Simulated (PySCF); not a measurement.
# C₆H₅P: excited-state relaxation

Wanted: excited-state relaxation for C₆H₅P (`C#Cc1cc[pH]c1`).

Computed with PySCF 2.14.0 and routines of our own; the level stands in each step. Atoms count from 0.

## 1. The starting structure

12 atoms, charge 0, multiplicity 1; geometry from: GFN2-xTB.

## 2. Optimising the geometry at CAM-B3LYP/def2-SV(P)

The job: settings as JSON, then the geometry in Å.

```
{"job": {"xc": "CAM-B3LYP", "basis": "def2-SV(P)", "grid": 1, "kind": "geom"}, "charge": 0, "multiplicity": 1}
C      2.999929    -0.285817    -0.135909
C      1.811408    -0.162529    -0.012513
C      0.414778    -0.027051     0.119139
C     -0.506825    -0.806231    -0.682580
C     -1.799569    -0.525754    -0.446929
P     -1.984327     0.620948     0.934098
C     -0.201082     0.844676     0.958603
H      4.038819    -0.390343    -0.237710
H     -0.150116    -1.520255    -1.407875
H     -2.635944    -0.998086    -0.933617
H     -2.294207     1.750324     0.174155
H      0.308333     1.499432     1.645113
```

On the command line:

```bash
> OMP_NUM_THREADS=1 python excited_run.py task.json out
```

This one command runs all jobs of the session in turn.

What it wrote:

```text
step   0  E = -572.46589841  max force = 0.021183
step   1  E = -572.46883910  max force = 0.004046
step   2  E = -572.46892546  max force = 0.001232
step   3  E = -572.46893541  max force = 0.000854
step   4  E = -572.46894077  max force = 0.000843
step   5  E = -572.46894416  max force = 0.000179
optimisation converged
```

Run time: 81 s. Hardware: 1 thread of AMD EPYC, shared host; peak memory 0.54 GiB.

Along the way:

```tsv
step	energy from step 0 (eV)	largest force component (eV/Å)
0	0.0000	1.0893
1	-0.0800	0.2081
2	-0.0824	0.0634
3	-0.0826	0.0439
4	-0.0828	0.0433
5	-0.0829	0.0092
```

Close pairs (by a distance rule), those that changed most:

```tsv
bond	before (Å)	after (Å)	change (Å)
P5–H10	1.396	1.427	+0.031
C0–H7	1.049	1.075	+0.026
C1–C2	1.409	1.432	+0.023
C2–C3	1.449	1.469	+0.020
C4–H9	1.077	1.092	+0.015
C3–H8	1.078	1.093	+0.015
C6–H11	1.077	1.091	+0.014
P5–C6	1.797	1.805	+0.007
```

The next job starts from the end point, and lists it.

```tsv
at the end point	value
point group (found at 0.08 Å tolerance)	C1
rotational constants (GHz, main isotopes)	6.625, 1.427, 1.185
dipole moment (D)	0.59
```

## 3. Excited-state relaxation: TDA CAM-B3LYP/def2-SV(P)

The job: settings as JSON, then the geometry in Å.

```
{"job": {"kind": "xopt", "state": "S1", "method": "TDA", "freq": false, "xc": "CAM-B3LYP", "basis": "def2-SV(P)", "grid": 1}, "charge": 0, "multiplicity": 1}
C      2.954001    -0.308200    -0.151024
C      1.759514    -0.161180    -0.045769
C      0.340676     0.000437     0.061169
C     -0.594754    -0.800393    -0.739769
C     -1.894923    -0.517875    -0.517608
P     -2.065052     0.634706     0.866700
C     -0.278186     0.887298     0.886092
H      4.017364    -0.436645    -0.239432
H     -0.234652    -1.552669    -1.446322
H     -2.729678    -1.018202    -1.012366
H     -2.495112     1.815624     0.190709
H      0.251098     1.562274     1.560113
```

Method: TDA CAM-B3LYP/def2-SV(P) excited-state geometry optimisation, gas phase.

What it wrote:

```text
final grid: 49856 points
cycle   1  E = -572.4369945572  dE =  1.212e+00  |g| = 3.098e-01  |ddm| = 4.139e+00
cycle   2  E = -572.4583345258  dE = -2.134e-02  |g| = 1.918e-01  |ddm| = 7.829e-01
cycle   3  E = -572.4683393860  dE = -1.000e-02  |g| = 4.303e-02  |ddm| = 2.845e-01
cycle   4  E = -572.4688033794  dE = -4.640e-04  |g| = 2.236e-02  |ddm| = 8.537e-02
cycle   5  E = -572.4689247923  dE = -1.214e-04  |g| = 7.962e-03  |ddm| = 2.819e-02
cycle   6  E = -572.4689415827  dE = -1.679e-05  |g| = 2.385e-03  |ddm| = 1.127e-02
cycle   7  E = -572.4689438507  dE = -2.268e-06  |g| = 5.937e-04  |ddm| = 3.844e-03
cycle   8  E = -572.4689441108  dE = -2.601e-07  |g| = 3.158e-04  |ddm| = 1.861e-03
cycle   9  E = -572.4689441521  dE = -4.127e-08  |g| = 1.102e-04  |ddm| = 6.721e-04
cycle  10  E = -572.4689441575  dE = -5.354e-09  |g| = 3.909e-05  |ddm| = 2.908e-04
cycle  11  E = -572.4689441581  dE = -6.660e-10  |g| = 8.836e-06  |ddm| = 9.344e-05
converged SCF energy = -572.4689441581

vertical S1 at the ground-state geometry: 4.9508 eV
step    E(state)/Eh    max force   excitation/eV  root
  0    -572.28702338   0.072413     4.9021      1
  1    -572.30333484   0.014121     4.0084      1
  2    -572.30495288   0.008130     3.8509      1
  3    -572.30687203   0.014424     3.6683      1
  4    -572.30854913   0.015474     3.1406      1
  5    -572.31049775   0.007155     3.1870      1
  6    -572.31480931   0.015314     2.6957      1
  7    -572.32170276   0.029611     1.5767      1
  8    -572.32498315   0.025781     1.1358      1
  9    -572.32664213   0.021620     1.0171      1
 10    -572.25633315   0.180462     1.5002      1
 11    -572.30823561   0.075005     1.0576      1
 12    -572.32308250   0.030068     0.8810      1
 13    -572.32738928   0.019196     0.8771      1
 14    -572.32906993   0.011597     0.8787      1
 15    -572.32787435   0.019006     1.0041      1
 16    -572.32919097   0.013033     0.9545      1
 17    -572.32988832   0.009750     0.9486      1
 18    -572.33014546   0.010533     0.9527      1
 19    -572.33083546   0.003741     1.0110      1
 20    -572.33098507   0.002353     1.0430      1
 21    -572.33105325   0.001742     1.0648      1
 22    -572.33107955   0.002462     1.0536      1
 23    -572.33108220   0.001201     1.1065      1
 24    -572.33111430   0.000292     1.0810      1
 25    -572.33111671   0.000196     1.0720      1
optimisation converged
vertical emission 1.0720 eV, adiabatic 3.7505 eV, Stokes shift 3.8787 eV, reorganisation 1.2003 (excited) and 2.6785 eV (ground)
```

It took 11 min on 1 thread of AMD EPYC, shared host; peak memory 0.64 GiB.

Key values:

```tsv
quantity	value
vertical absorption, S1	4.95 eV
adiabatic energy, S1	3.75 eV
vertical emission, S1	1.07 eV
Stokes shift, S1	3.88 eV
geometry moved (RMSD), S1	0.517 Å
```

Bonds of the start that changed most:

```tsv
bond	start (Å)	end (Å)
P5–H10	1.427	1.596
C4–P5	1.809	1.934
P5–C6	1.805	1.732
C6–C2	1.360	1.389
C1–C2	1.432	1.416
C3–C4	1.349	1.340
```

## 4. Excited-state relaxation: UKS CAM-B3LYP/def2-SV(P)

Settings changed since step 3:

```diff
@@ -1,2 +1,2 @@
-{"job": {"kind": "xopt", "state": "S1", "method": "TDA", "freq": false, "xc": "CAM-B3LYP", "basis": "def2-SV(P)", "grid": 1}, "charge": 0, "multiplicity": 1}
+{"job": {"kind": "xopt", "state": "T1", "method": "UKS", "freq": false, "xc": "CAM-B3LYP", "basis": "def2-SV(P)", "grid": 1}, "charge": 0, "multiplicity": 1}
 C      2.954001    -0.308200    -0.151024
```

Level: UKS CAM-B3LYP/def2-SV(P) excited-state geometry optimisation, gas phase.

What it wrote:

```text
final grid: 49856 points
cycle   1  E = -572.4369945572  dE =  1.212e+00  |g| = 3.098e-01  |ddm| = 4.139e+00
cycle   2  E = -572.4583345258  dE = -2.134e-02  |g| = 1.918e-01  |ddm| = 7.829e-01
cycle   3  E = -572.4683393860  dE = -1.000e-02  |g| = 4.303e-02  |ddm| = 2.845e-01
cycle   4  E = -572.4688033794  dE = -4.640e-04  |g| = 2.236e-02  |ddm| = 8.537e-02
cycle   5  E = -572.4689247923  dE = -1.214e-04  |g| = 7.962e-03  |ddm| = 2.819e-02
cycle   6  E = -572.4689415827  dE = -1.679e-05  |g| = 2.385e-03  |ddm| = 1.127e-02
cycle   7  E = -572.4689438507  dE = -2.268e-06  |g| = 5.937e-04  |ddm| = 3.844e-03
cycle   8  E = -572.4689441108  dE = -2.601e-07  |g| = 3.158e-04  |ddm| = 1.861e-03
cycle   9  E = -572.4689441521  dE = -4.127e-08  |g| = 1.102e-04  |ddm| = 6.721e-04
cycle  10  E = -572.4689441575  dE = -5.354e-09  |g| = 3.909e-05  |ddm| = 2.908e-04
cycle  11  E = -572.4689441581  dE = -6.660e-10  |g| = 8.836e-06  |ddm| = 9.344e-05
converged SCF energy = -572.4689441581

vertical T1 at the ground-state geometry: 2.9127 eV
step    E(state)/Eh    max force   <S^2>
  0    -572.36143193   0.110607    2.0366
  1    -572.38206341   0.025068    2.0434
  2    -572.38513734   0.014113    2.0479
  3    -572.38549989   0.010431    2.0490
  4    -572.38627133   0.003633    2.0480
  5    -572.38639997   0.001315    2.0490
  6    -572.38645581   0.000771    2.0494
  7    -572.38647622   0.000954    2.0494
  8    -572.38649582   0.000647    2.0491
  9    -572.38650813   0.000686    2.0487
 10    -572.38651765   0.000456    2.0485
 11    -572.38652313   0.000364    2.0484
optimisation converged
vertical emission 1.5018 eV, adiabatic 2.2428 eV, Stokes shift 1.4109 eV, reorganisation 0.6700 (excited) and 0.7410 eV (ground)
```

It took 4.7 min on 1 thread of AMD EPYC, shared host; peak memory 0.62 GiB.

In short:

```tsv
quantity	value
vertical gap at the ground-state geometry, T1	2.91 eV
adiabatic energy, T1	2.24 eV
vertical gap at the relaxed geometry, T1	1.50 eV
difference of the two gaps, T1	1.41 eV
geometry moved (RMSD), T1	0.132 Å
```

Bonds of the start that changed most:

```tsv
bond	start (Å)	end (Å)
C6–C2	1.360	1.503
C2–C3	1.469	1.384
C3–C4	1.349	1.405
C1–C2	1.432	1.405
P5–H10	1.427	1.452
C4–P5	1.809	1.830
```

## 5. Outcome

| quantity | value |
| --- | --- |
| point group | C1 |
| rotational constants (main isotopes) | 6.63, 1.43, 1.18 GHz |
| vertical absorption, S1 (step 3, TDA CAM-B3LYP/def2-SV(P)) | 4.95 eV |
| adiabatic energy, S1 (step 3, TDA CAM-B3LYP/def2-SV(P)) | 3.75 eV |
| vertical emission, S1 (step 3, TDA CAM-B3LYP/def2-SV(P)) | 1.07 eV |
| Stokes shift, S1 (step 3, TDA CAM-B3LYP/def2-SV(P)) | 3.88 eV |
| vertical gap at the ground-state geometry, T1 (step 4, UKS CAM-B3LYP/def2-SV(P)) | 2.91 eV |
| adiabatic energy, T1 (step 4, UKS CAM-B3LYP/def2-SV(P)) | 2.24 eV |
| vertical gap at the relaxed geometry, T1 (step 4, UKS CAM-B3LYP/def2-SV(P)) | 1.50 eV |
| difference of the two gaps, T1 (step 4, UKS CAM-B3LYP/def2-SV(P)) | 1.41 eV |

What this shows: The optimisation took 5 steps and gained 0.083 eV; among the close pairs (by a distance rule), P5–H10 changed most, from 1.396 to 1.427 Å. No frequency check was run at this level, so the end point may be a saddle. In step 3 the harmonic model is doubtful. Where no frequencies were run, the relaxed excited state may be a saddle. In step 3 (excited-state relaxation), among the bonds P5–H10 changes most, from 1.427 to 1.596 Å. The atoms move far more than that, so angles or torsions carry the main change. In step 4 (excited-state relaxation), among the bonds C6–C2 changes most, from 1.360 to 1.503 Å. ΔSCF (UKS) and response values aren't on one footing and may follow different states, so their differences aren't method errors alone, and singlets and triplets from the two don't rank.
